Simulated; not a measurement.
**BeZn2O3: a trial structure relaxed**

Where does this trial cell of BeZn2O3 go when cell and atoms are let free?

Method: DFT PBE, scalar-relativistic, plane waves, PAW.

**1. The system as given**

The structure is trigonal, space group P-3m1 (No. 164). The conventional cell has a = 3.109 Å, b = 3.109 Å, c = 7.616 Å, α = 90.00°, β = 90.00°, γ = 120.00°. Be (site symmetry -3m) has 6 O at 2.20 Å as nearest neighbours. Zn (site symmetry 3m) is surrounded by 6 O at 2.20 Å. O (site symmetry -3m) is surrounded by 6 Zn at 2.20 Å. Around O (site symmetry 3m) lie 3 Zn at 2.20 Å and 3 Be at 2.20 Å.

Structure file:

```cif
data_structure
_symmetry_space_group_name_H-M 'P 1'
_symmetry_Int_Tables_number 1
_cell_length_a 3.1090
_cell_length_b 3.1090
_cell_length_c 7.6156
_cell_angle_alpha 90.000
_cell_angle_beta 90.000
_cell_angle_gamma 120.000
_cell_volume 63.75
loop_
_atom_site_label
_atom_site_type_symbol
_atom_site_fract_x
_atom_site_fract_y
_atom_site_fract_z
_atom_site_occupancy
Be1 Be 0.00000 0.00000 0.00000 1
Zn1 Zn 0.33333 0.66667 0.66667 1
Zn2 Zn 0.66667 0.33333 0.33333 1
O1 O 0.00000 0.00000 0.50000 1
O2 O 0.33333 0.66667 0.16667 1
O3 O 0.66667 0.33333 0.83333 1
```

The start is an ordering of an alloy on its end members' structure types: elements ordered on the sites of the ZnO type, Be/Zn on Zn (P-3m1, No. 164).

**2. A first look at the guess**

Input file input.yaml:

```yaml
crystal:
  lattice:
    - [3.10903723, 0.0, 0.0]
    - [-1.55451862, 2.69250522, 0.0]
    - [0.0, 0.0, 7.61555481]
  atoms:
    - { symbol: Be, position: [0.0, 0.0, 0.0] }
    - { symbol: Zn, position: [0.33333333, 0.66666667, 0.66666667] }
    - { symbol: Zn, position: [0.66666667, 0.33333333, 0.33333333] }
    - { symbol: O, position: [0.0, 0.0, 0.5] }
    - { symbol: O, position: [0.33333333, 0.66666667, 0.16666667] }
    - { symbol: O, position: [0.66666667, 0.33333333, 0.83333333] }
basis:
  ecutwfc: 420
kpoints:
  mp_grid: { grid: [6, 6, 2] }
hamiltonian:
  xc: pbe
scf:
  occupations: { method: gaussian, width: 0.1 }
  lower_state_search: "off"
output:
  forces: true
  stress: true
  eigenvalues: true
```

Launch:

```console
$ dft run input.yaml --threads 1 --pin off --max-ram 2560MiB --backend cpu --events-out ev --progress --plain --runs-dir out
```

What it wrote (excerpt; [...] marks lines left out):

```text
Warning: RAYON_NUM_THREADS=1 ignored (pool sized by the plan → 1); use --threads N
[...]
Pseudopotentials: kind: paw
Pseudopotential: Be, paw, valence charge 2, recommended cutoff 420 eV (normal), Be.paw
Pseudopotential: Zn, paw, valence charge 12, recommended cutoff 420 eV (normal), Zn.paw
Pseudopotential: O, paw, valence charge 6, recommended cutoff 420 eV (normal), O.paw
Functional definition: PBE
[...]
Crystal: 6 atoms, lattice volume = 63.751 Å³
Basis set: ecut = 420 eV, 1249 PW (Γ), exchange–correlation on 48×48×108 points (8 copies of the dense FFT grid, shifted against one another)
Bands: 28, of which v1, the nominal top of the filled ones, is band 22 counted from 1 (21 counted from 0)
Symmetry: 12 space group operations
Space group: P-3m1 (ITA 164), of the structure as read, at distance tolerance 4.0e-5 Å
k-points: 14 of 72
[...]
SCF iter   1: F=—  HF=-8433.232701 eV  |F-HF|=—  |Δ(HF+E_count)|=         —  Δρ=2.40e-3  dr2=3.46e-3  ethr=1.77e-3  ⟨swp⟩=5.3  Hψ=1730  notcnv=0  defer=1
[...]
SCF iter   7: F=-8433.232520 eV  HF=-8433.232520 eV  |F-HF|=7.50e-9  |Δ(HF+E_count)|=   5.25e-8  Δρ=6.86e-6  dr2=2.56e-8  ethr=2.27e-10  ⟨swp⟩=5.4  Hψ=1511  notcnv=0
[...]
SCF converged after 7 iterations
Free energy (F): -8433.232520 eV
[...]
E sigma→0 (E₀):  -8433.232520 eV
Fermi energy:    7.268961 eV
[...]
--- Forces (eV/Å), atoms counted from 1 ---
  atom   1  Be    -0.00000000    -0.00000000    -0.00000000
  atom   2  Zn     0.00000000    -0.00000000     0.21112638
  atom   3  Zn    -0.00000000     0.00000000    -0.21112638
  atom   4  O     -0.00000000     0.00000000     0.00000000
  atom   5  O     -0.00000000     0.00000000    -1.63338534
  atom   6  O      0.00000000    -0.00000000     1.63338534
[...]
--- Stress (GPa, compression-positive) ---
      -20.236232      -0.000000      -0.000000
       -0.000000     -20.236232       0.000000
       -0.000000       0.000000     -20.408546
  P = ⅓ Tr σ = -20.2937 GPa (-202.937 kbar)
--- Band table (eV; the first three rows and the last of 14) ---
  k-point 0: bands = ["-10.7601", "-9.9663", "-9.9261", "0.9660", "1.6207", "1.6447", "1.6447", "2.0693", "2.0693", "2.3057", "2.3057", "2.4573", "2.4573", "3.0620", "3.4540", "5.9541", "5.9541", "5.9597", "6.2467", "6.2467", "6.7353", "6.7353", "7.7921", "11.0656", "11.6452", "15.7969", "16.4221"]
[...]
```

Run time: 2.2 s. Hardware: 1 thread of AMD EPYC 7R43 (Zen 3), shared host; peak memory 0.39 GiB.

The probe gives pressure -20.3 GPa, largest force 1.63 eV/Å, gap on this mesh 1.06 eV. A guess like this is first relaxed loosely on the coarse mesh.

**3. A loose first relaxation**

Changes to input.yaml since step 2:

```diff
@@ -25 +25,6 @@
   eigenvalues: true
+relax:
+  adjacent_minimum: "off"
+  f_tol: 0.04
+  max_steps: 70
+  cell: { stress_tol: 0.4 }
```

Launch:

```console
$ dft run input.yaml --threads 1 --pin off --max-ram 2560MiB --backend cpu --events-out ev --progress --plain --runs-dir out
```

What it wrote:

```text
Warning: RAYON_NUM_THREADS=1 ignored (pool sized by the plan → 1); use --threads N
Engine: dft, x86_64-unknown-linux-gnu
Pseudopotentials: kind: paw
Pseudopotential: Be, paw, valence charge 2, recommended cutoff 420 eV (normal), Be.paw
Pseudopotential: Zn, paw, valence charge 12, recommended cutoff 420 eV (normal), Zn.paw
Pseudopotential: O, paw, valence charge 6, recommended cutoff 420 eV (normal), O.paw
Functional definition: PBE
  parameter kappa = 0.804
  parameter beta = 0.06672455060314922
  exchange = pbe_x(kappa = kappa, mu = beta*pi^2/3)
  correlation = pbe_c(beta = beta)
Crystal: 6 atoms, lattice volume = 63.751 Å³
Basis set: ecut = 420 eV, 1249 PW (Γ), exchange–correlation on 48×48×108 points (8 copies of the dense FFT grid, shifted against one another)
Bands: 28, of which v1, the nominal top of the filled ones, is band 22 counted from 1 (21 counted from 0)
Symmetry: 12 space group operations
Space group: P-3m1 (ITA 164), of the structure as read, at distance tolerance 4.0e-5 Å
k-points: 14 of 72
Non-local potential: Be, projectors of the file, l = 0: 2, l = 1: 2, l = 2: 1
Non-local potential: Zn, projectors of the file, l = 0: 2, l = 1: 2, l = 2: 3, l = 3: 1
Non-local potential: O, projectors of the file, l = 0: 2, l = 1: 2, l = 2: 1
PAW form: soft (Blöchl's): semilocal exchange-correlation on the pseudo side does not see the compensation charge
PAW one-centre angular grid: Be, 110 points (default); XC on 64 Gauss nodes
PAW one-centre angular grid: Zn, 590 points (default); XC on 64 Gauss nodes
PAW one-centre angular grid: O, 110 points (default); XC on 64 Gauss nodes
Initial density: superposition of atomic densities (neutral atoms: chi_scale 0, normalization atom), corrected by the library's trained network
Initial wavefunctions: pseudopotential atomic-orbital guess
Functional: x = pbe(κ = 0.804, μ = 0.2195149727645171), c = pbe(β = 0.06672455060314922)
SCF iter   1: F=—  HF=-8433.232701 eV  |F-HF|=—  |Δ(HF+E_count)|=         —  Δρ=2.40e-3  dr2=3.46e-3  ethr=1.77e-3  ⟨swp⟩=5.3  Hψ=1730  notcnv=0  defer=1
preconditioner: auto → Resta (q_TF=auto, 2.565 Å⁻¹)  ε∞=7.2  [insulator: Δε(μ)=1.077 eV  Ē_g=12.379 eV  σ=0.100 eV  W_gap=1.00  n_scr=24 (ndim 8)  ℏωp=30.8 eV  f_vac=0.000  D(μ)=0.00/eV (n_scr^D=0)  ε∞_Penn≈7.2]
SCF iter   2: F=—  HF=-8433.232695 eV  |F-HF|=—  |Δ(HF+E_count)|=   6.30e-6  Δρ=7.49e-4  dr2=4.90e-4  ethr=7.85e-6  ⟨swp⟩=2.4  Hψ=785  notcnv=0  defer=1
SCF iter   3: F=—  HF=-8433.232640 eV  |F-HF|=—  |Δ(HF+E_count)|=   5.45e-5  Δρ=5.35e-4  dr2=2.41e-4  ethr=1.11e-6  ⟨swp⟩=2.7  Hψ=652  notcnv=0  defer=1
SCF iter   4: F=—  HF=-8433.232616 eV  |F-HF|=—  |Δ(HF+E_count)|=   2.41e-5  Δρ=2.58e-4  dr2=3.83e-5  ethr=5.48e-7  ⟨swp⟩=2.0  Hψ=630  notcnv=0  defer=1
SCF iter   5: F=—  HF=-8433.232521 eV  |F-HF|=—  |Δ(HF+E_count)|=   9.57e-5  Δρ=8.64e-5  dr2=6.73e-6  ethr=8.69e-8  ⟨swp⟩=2.0  Hψ=639  notcnv=0  defer=1
SCF iter   6: F=—  HF=-8433.232520 eV  |F-HF|=—  |Δ(HF+E_count)|=   5.44e-7  Δρ=2.43e-5  dr2=4.65e-7  ethr=1.53e-8  ⟨swp⟩=2.9  Hψ=680  notcnv=0  defer=1
SCF iter   7: F=-8433.232520 eV  HF=-8433.232520 eV  |F-HF|=7.51e-9  |Δ(HF+E_count)|=   5.25e-8  Δρ=6.86e-6  dr2=2.57e-8  ethr=2.27e-10  ⟨swp⟩=7.0  Hψ=1707  notcnv=0
SCF 1 converged in 7 iterations: F = -8433.232520 eV  dr2 = 2.57e-8
relax step   1: F+E_penalty+E_count = -8433.23252007 eV  Δ(F+E_penalty+E_count) = +0.000e0 eV  max|allowed force component| = 1.633e0 eV/Å  Δτ_max = 0.0000 Å  P = -20.294 GPa  Ω = 63.751 Å³  (7 SCF iters, dr2 threshold 1.00e-7 eV, accepted)
Crystal: 6 atoms, lattice volume = 56.408 Å³
Basis set: ecut = 420 eV, 1057 PW (Γ), exchange–correlation on 48×48×108 points (8 copies of the dense FFT grid, shifted against one another)
Initial density: handed on by an earlier stage of this run
Initial wavefunctions: those handed on with the density
iter 1 solved again at ethr=4.32e-4 eV; its pass at ethr=3.10e-3 eV (dr2=1.90e-1 eV) is discarded
SCF iter   1: F=—  HF=-8434.456120 eV  |F-HF|=—  |Δ(HF+E_count)|=         —  Δρ=2.81e-2  dr2=1.89e-1  ethr=4.32e-4  ⟨swp⟩=1.1  Hψ=2091  notcnv=0
preconditioner: auto → Resta (q_TF=auto, 2.618 Å⁻¹)  ε∞=6.7  [insulator: Δε(μ)=1.694 eV  Ē_g=13.704 eV  σ=0.100 eV  W_gap=1.00  n_scr=24 (ndim 8)  ℏωp=32.8 eV  f_vac=0.000  D(μ)=0.00/eV (n_scr^D=0)  ε∞_Penn≈6.7]
SCF iter   2: F=—  HF=-8434.393607 eV  |F-HF|=—  |Δ(HF+E_count)|=   6.25e-2  Δρ=1.28e-2  dr2=3.78e-2  ethr=4.30e-4  ⟨swp⟩=2.0  Hψ=723  notcnv=0
SCF iter   3: F=—  HF=-8434.383656 eV  |F-HF|=—  |Δ(HF+E_count)|=   9.95e-3  Δρ=4.77e-3  dr2=7.98e-3  ethr=8.59e-5  ⟨swp⟩=2.0  Hψ=824  notcnv=0  defer=14
SCF iter   4: F=—  HF=-8434.381565 eV  |F-HF|=—  |Δ(HF+E_count)|=   2.09e-3  Δρ=1.47e-3  dr2=1.28e-3  ethr=1.81e-5  ⟨swp⟩=2.0  Hψ=635  notcnv=0  defer=14
SCF iter   5: F=—  HF=-8434.381792 eV  |F-HF|=—  |Δ(HF+E_count)|=   2.27e-4  Δρ=2.89e-4  dr2=7.84e-5  ethr=2.91e-6  ⟨swp⟩=2.6  Hψ=688  notcnv=0  defer=14
SCF iter   6: F=—  HF=-8434.381769 eV  |F-HF|=—  |Δ(HF+E_count)|=   2.29e-5  Δρ=9.48e-5  dr2=7.25e-6  ethr=1.78e-7  ⟨swp⟩=2.5  Hψ=709  notcnv=0  defer=14
SCF iter   7: F=—  HF=-8434.381770 eV  |F-HF|=—  |Δ(HF+E_count)|=   2.93e-7  Δρ=2.31e-5  dr2=7.14e-7  ethr=1.65e-8  ⟨swp⟩=2.7  Hψ=640  notcnv=0  defer=14
SCF iter   8: F=-8434.381769 eV  HF=-8434.381770 eV  |F-HF|=4.79e-8  |Δ(HF+E_count)|=   1.64e-7  Δρ=7.59e-6  dr2=6.25e-8  ethr=1.36e-9  ⟨swp⟩=7.9  Hψ=1785  notcnv=0
SCF 2 converged in 8 iterations: F = -8434.381769 eV  dr2 = 6.25e-8
relax step   2: F+E_penalty+E_count = -8434.38176946 eV  Δ(F+E_penalty+E_count) = -1.149e0 eV  max|allowed force component| = 2.172e-1 eV/Å  Δτ_max = 0.1950 Å  P = -9.734 GPa  Ω = 56.408 Å³  energy of the carried Pulay correction = +3.360e-2 eV  (8 SCF iters, dr2 threshold 6.00e-7 eV, accepted)
Crystal: 6 atoms, lattice volume = 51.465 Å³
Basis set: ecut = 420 eV, 997 PW (Γ), exchange–correlation on 48×48×108 points (8 copies of the dense FFT grid, shifted against one another)
iter 1 solved again at ethr=1.02e-4 eV; its pass at ethr=3.10e-3 eV (dr2=4.50e-2 eV) is discarded
SCF iter   1: F=—  HF=-8434.540623 eV  |F-HF|=—  |Δ(HF+E_count)|=         —  Δρ=1.21e-2  dr2=4.52e-2  ethr=1.02e-4  ⟨swp⟩=1.9  Hψ=2427  notcnv=0
preconditioner: auto → none  [insulator: Δε(μ)=2.079 eV  Ē_g=14.490 eV  σ=0.100 eV  W_gap=1.00  n_scr=12 (ndim 8)  ℏωp=34.3 eV  f_vac=0.000  D(μ)=0.00/eV (n_scr^D=0)  ε∞_Penn≈6.6]
SCF iter   2: F=—  HF=-8434.528600 eV  |F-HF|=—  |Δ(HF+E_count)|=   1.20e-2  Δρ=5.08e-3  dr2=6.49e-3  ethr=1.02e-4  ⟨swp⟩=2.1  Hψ=739  notcnv=0
SCF iter   3: F=—  HF=-8434.526572 eV  |F-HF|=—  |Δ(HF+E_count)|=   2.03e-3  Δρ=2.32e-3  dr2=1.61e-3  ethr=1.47e-5  ⟨swp⟩=2.0  Hψ=744  notcnv=0
SCF iter   4: F=—  HF=-8434.526269 eV  |F-HF|=—  |Δ(HF+E_count)|=   3.04e-4  Δρ=4.86e-4  dr2=4.44e-5  ethr=3.66e-6  ⟨swp⟩=2.4  Hψ=742  notcnv=0
SCF iter   5: F=—  HF=-8434.526273 eV  |F-HF|=—  |Δ(HF+E_count)|=   4.65e-6  Δρ=9.29e-5  dr2=2.63e-6  ethr=1.01e-7  ⟨swp⟩=2.1  Hψ=658  notcnv=0
SCF iter   6: F=-8434.526273 eV  HF=-8434.526273 eV  |F-HF|=2.21e-7  |Δ(HF+E_count)|=   1.45e-7  Δρ=2.24e-5  dr2=2.57e-7  ethr=1.36e-9  ⟨swp⟩=8.9  Hψ=2221  notcnv=0
SCF 3 converged in 6 iterations: F = -8434.526273 eV  dr2 = 2.57e-7
relax step   3: F+E_penalty+E_count = -8434.52627290 eV  Δ(F+E_penalty+E_count) = -1.445e-1 eV  max|allowed force component| = 3.245e-1 eV/Å  Δτ_max = 0.0548 Å  P = +4.858 GPa  Ω = 51.465 Å³  energy of the carried Pulay correction = +5.864e-2 eV  (6 SCF iters, dr2 threshold 6.00e-7 eV, accepted)
[... 12 lines left out ...]
relax step   4: F+E_penalty+E_count = -8434.55540377 eV  Δ(F+E_penalty+E_count) = -2.913e-2 eV  max|allowed force component| = 5.278e-2 eV/Å  Δτ_max = 0.0302 Å  P = -0.637 GPa  Ω = 53.114 Å³  energy of the carried Pulay correction = +5.005e-2 eV  (6 SCF iters, dr2 threshold 6.00e-7 eV, accepted)
[... 12 lines left out ...]
relax step   5: F+E_penalty+E_count = -8434.55701712 eV  Δ(F+E_penalty+E_count) = -1.613e-3 eV  max|allowed force component| = 6.535e-3 eV/Å  Δτ_max = 0.0046 Å  P = -0.038 GPa  Ω = 52.923 Å³  energy of the carried Pulay correction = +5.103e-2 eV  (6 SCF iters, dr2 threshold 6.00e-7 eV, accepted)
[... 11 lines left out ...]
relax step   6: F+E_penalty+E_count = -8434.53395203 eV  Δ(F+E_penalty+E_count) = +2.307e-2 eV  max|allowed force component| = 2.133e-3 eV/Å  Δτ_max = 0.0000 Å  P = -0.694 GPa  Ω = 52.923 Å³  stress off target by 7.74e-1 GPa  SCF on the basis re-selected at this cell (its energy is not comparable with the rows above)  (6 SCF iters)
[... 13 lines left out ...]
relax step   7: F+E_penalty+E_count = -8434.53558043 eV  Δ(F+E_penalty+E_count) = -1.628e-3 eV  max|allowed force component| = 1.007e-2 eV/Å  Δτ_max = 0.0004 Å  P = +0.076 GPa  Ω = 52.705 Å³  energy of the carried Pulay correction = +1.176e-3 eV  (6 SCF iters, dr2 threshold 6.00e-7 eV, accepted)
iter 1 solved again at ethr=2.27e-7 eV; its pass at ethr=3.10e-3 eV (dr2=9.99e-5 eV) is discarded
SCF iter   1: F=—  HF=-8434.534495 eV  |F-HF|=—  |Δ(HF+E_count)|=         —  Δρ=3.77e-5  dr2=1.17e-7  ethr=2.27e-7  ⟨swp⟩=2.9  Hψ=2719  notcnv=0
preconditioner: auto → none  [insulator: Δε(μ)=1.968 eV  Ē_g=14.194 eV  σ=0.100 eV  W_gap=1.00  n_scr=12 (ndim 8)  ℏωp=33.9 eV  f_vac=0.000  D(μ)=0.00/eV (n_scr^D=0)  ε∞_Penn≈6.7]
SCF iter   2: F=—  HF=-8434.534487 eV  |F-HF|=—  |Δ(HF+E_count)|=   8.33e-6  Δρ=1.96e-5  dr2=4.57e-8  ethr=2.65e-10  ⟨swp⟩=2.0  Hψ=700  notcnv=0
SCF iter   3: F=—  HF=-8434.534487 eV  |F-HF|=—  |Δ(HF+E_count)|=   6.37e-8  Δρ=6.10e-6  dr2=8.12e-9  ethr=1.04e-10  ⟨swp⟩=2.0  Hψ=658  notcnv=0
iter 4 did not close the SCF: its close was put off for the readings that it lacked (scf_convergence_deferred on its scf_iter line)
SCF iter   4: F=-8434.534487 eV  HF=-8434.534487 eV  |F-HF|=8.73e-11  |Δ(HF+E_count)|=   3.91e-9  Δρ=1.51e-6  dr2=3.78e-10  ethr=1.85e-11  ⟨swp⟩=2.0  Hψ=658  notcnv=0
iter 5 did not close the SCF: its close was put off for the readings that it lacked (scf_convergence_deferred on its scf_iter line)
SCF iter   5: F=-8434.534487 eV  HF=-8434.534487 eV  |F-HF|=2.18e-11  |Δ(HF+E_count)|=  2.80e-10  Δρ=3.15e-7  dr2=1.34e-11  ethr=1.00e-12  ⟨swp⟩=2.0  Hψ=636  notcnv=0
SCF iter   6: F=-8434.534487 eV  HF=-8434.534487 eV  |F-HF|=1.82e-12  |Δ(HF+E_count)|=  2.36e-11  Δρ=8.61e-8  dr2=1.31e-12  ethr=1.00e-12  ⟨swp⟩=1.6  Hψ=925  notcnv=0
SCF 8 converged in 6 iterations: F = -8434.534487 eV  dr2 = 1.31e-12
relax step   8: F+E_penalty+E_count = -8434.53448672 eV  Δ(F+E_penalty+E_count) = +1.094e-3 eV  max|allowed force component| = 1.022e-2 eV/Å  Δτ_max = 0.0000 Å  P = +0.056 GPa  Ω = 52.705 Å³  stress off target by 9.52e-2 GPa  SCF on the basis re-selected at this cell (its energy is not comparable with the rows above)  (6 SCF iters)
basis re-selected at this cell: Δ(F+E_penalty+E_count) = +1.094e-3 eV, ΔP = -0.020 GPa vs the last step (what re-selecting the basis moved, of the pressure what is left beyond the Pulay correction that the steps carried, after the strain that the cell walked since its last selection, with what the two solves' SCF thresholds leave and, on support functions, any second-order correction that the steps lacked; it is no measure of the basis error at this ecutwfc). This SCF's stress stands 9.52e-2 GPa from its target on what of the cell is left free (relax.cell.stress_tol is 4.00e-1 GPa) and its largest allowed force component is 1.02e-2 eV/Å (relax.f_tol is 4.00e-2 eV/Å): within both
SCF converged after 6 iterations
Free energy (F): -8434.534487 eV
Harris-Foulkes:  -8434.534487 eV  (|F-HF|=1.82e-12)
Internal energy: -8434.534487 eV  (E = F + TS)
E sigma→0 (E₀):  -8434.534487 eV
Fermi energy:    10.383247 eV
--- Per-component energies (eV) ---
  E_band       = 162.014498
  E_kinetic    = 808.071358
  E_local      = -4125.630329  (includes V_loc(G=0)·N_el)
  E_nonlocal   = 1390.911989
  E_hartree    = 1709.010227
  E_xc         = -513.760449
  E_vxc        = -405.559786  (∫ρ·V_xc dr)
  E_paw        = -4202.053644  (= ΣΔE_a)
  E_vpaw       = -923.805706  (= ΣTr[D̂ρ^β])
  E_aug_tail   = 0.006515  (compensation charges beyond the density's cutoff)
  E_ewald      = -3501.090153
  E_smearing   = -0.000000  (= −TS)
  E_closure    = 0.000000  (closes the sum)
  Σ components = -8434.534487   (vs F -8434.534487, Δ=0.00e0)
--- Forces (eV/Å), atoms counted from 1 ---
  atom   1  Be    -0.00000000     0.00000000     0.00000000
  atom   2  Zn    -0.00000000     0.00000000    -0.00603878
  atom   3  Zn     0.00000000    -0.00000000     0.00603878
  atom   4  O      0.00000000    -0.00000000     0.00000000
  atom   5  O      0.00000000     0.00000000    -0.01022084
  atom   6  O     -0.00000000    -0.00000000     0.01022084
  max |Σ_I F_I| component: 3.47e-18 eV/Å
--- Stress (GPa, compression-positive) ---
        0.036471      -0.000000      -0.000000
       -0.000000       0.036471       0.000000
       -0.000000       0.000000       0.095167
  P = ⅓ Tr σ = 0.0560 GPa (0.560 kbar)
--- Band table (eV; the first three rows and the last of 14) ---
  k-point 0: bands = ["-9.3879", "-8.5129", "-7.9745", "2.5813", "3.3991", "3.9419", "3.9419", "4.3524", "4.3524", "4.7435", "4.7435", "4.8478", "4.8478", "5.2284", "5.5855", "8.2646", "8.4313", "8.4313", "8.5287", "8.5287", "9.3284", "9.3284", "11.3644", "14.7437", "15.7929", "18.4903", "20.9965", "20.9965"]
  k-point 1: bands = ["-9.1678", "-8.9569", "-7.7274", "1.9857", "3.9315", "3.9315", "4.1334", "4.3615", "4.3615", "4.7544", "4.7544", "4.8443", "4.8443", "5.3085", "6.3187", "6.7613", "8.2491", "8.2491", "8.7456", "8.7456", "9.2910", "9.2910", "12.7345", "13.8087", "15.4245", "19.5558", "20.8872", "20.8872"]
  k-point 2: bands = ["-9.0858", "-8.3244", "-7.7812", "2.8371", "3.2871", "4.0375", "4.0502", "4.1770", "4.4375", "4.5157", "4.6449", "4.8180", "4.8629", "5.4884", "5.5395", "6.9207", "7.2475", "7.9876", "8.1583", "8.4508", "8.8926", "9.2878", "12.8676", "15.4998", "17.1818", "18.6352", "20.2092", "21.4563"]
  k-point 13: bands = ["-7.6100", "-7.4097", "-7.4097", "3.2596", "3.2596", "3.3265", "3.6147", "3.7390", "3.8923", "3.8923", "4.6750", "4.6750", "5.0053", "5.4861", "5.4861", "5.7413", "6.5149", "6.5149", "6.9465", "8.0778", "8.0778", "8.1533", "16.9557", "16.9557", "17.8775", "18.5047", "18.5047", "19.4551"]
--- Relaxed structure (6 steps of the walk, 6 accepted, 2 SCFs on fresh bases) ---
  F+E_penalty+E_count = -8434.53448672 eV   max|allowed force component| = 1.022e-2 eV/Å   (the final SCF, on the basis selected at the relaxed cell)
  cell:  # Å, volume = 52.7049 Å³
    - [2.888975501079568, 2.6824233549131867e-9, -6.5178845676149334e-18]
    - [-1.4444877528628308, 2.501926173504572, 1.3035769093302452e-17]
    - [-1.5965491436951482e-17, 2.765304215871186e-17, 7.2917675849781585]
  atoms:
    - { symbol: Be, position: [-2.234349084625967e-31, -1.180233330066529e-31, 3.0371584110935874e-19] }
    - { symbol: Zn, position: [0.33333333333333326, 0.6666666666666665, 0.6792681757591877] }
    - { symbol: Zn, position: [0.6666666666666666, 0.33333333333333326, 0.3207318242408121] }
    - { symbol: O, position: [-3.5331033989694416e-31, -1.1863728457425373e-31, 0.49999999999999994] }
    - { symbol: O, position: [0.33333333333333326, 0.6666666666666665, 0.13722385193396375] }
    - { symbol: O, position: [0.6666666666666666, 0.33333333333333326, 0.8627761480660359] }
```

Run time: 19 s. Hardware: 1 thread of AMD EPYC 7R43 (Zen 3), shared host; peak memory 0.4 GiB.

Relaxation path:

```
step  E - E(step 1) (eV/cell)  largest force component (eV/Å)  pressure (GPa)  volume (Å³)
   1                   0.0000                          1.6334          -20.29        63.75
   2                  -1.1492                          0.2172           -9.73        56.41
   3                  -1.2938                          0.3245            4.86        51.46
   4                  -1.3229                          0.0528           -0.64        53.11
   5                  -1.3245                          0.0065           -0.04        52.92
   6                  -1.3014                          0.0021           -0.69        52.92
   7                  -1.3031                          0.0101            0.08        52.70
   8                  -1.3020                          0.0102            0.06        52.70
```

Step 1 is the start. Steps 6, 8 each repeat the geometry before them on a plane-wave basis chosen anew, so the energy can jump there without any move.

|  | before | after | change |
| --- | --- | --- | --- |
| a (Å) | 3.109 | 2.889 | -7.1 % |
| b (Å) | 3.109 | 2.889 | -7.1 % |
| c (Å) | 7.616 | 7.292 | -4.3 % |
| volume (Å³/atom) | 10.63 | 8.78 | -17.3 % |
| shortest distance (Å) | 2.198 | 1.945 | -11.5 % |
| space group (0.01 Å) | P-3m1 | P-3m1 | same |

Forces and stress were held to the start's 12 operations: a distortion of lower symmetry was not tested.

[end of part 1 of 2]
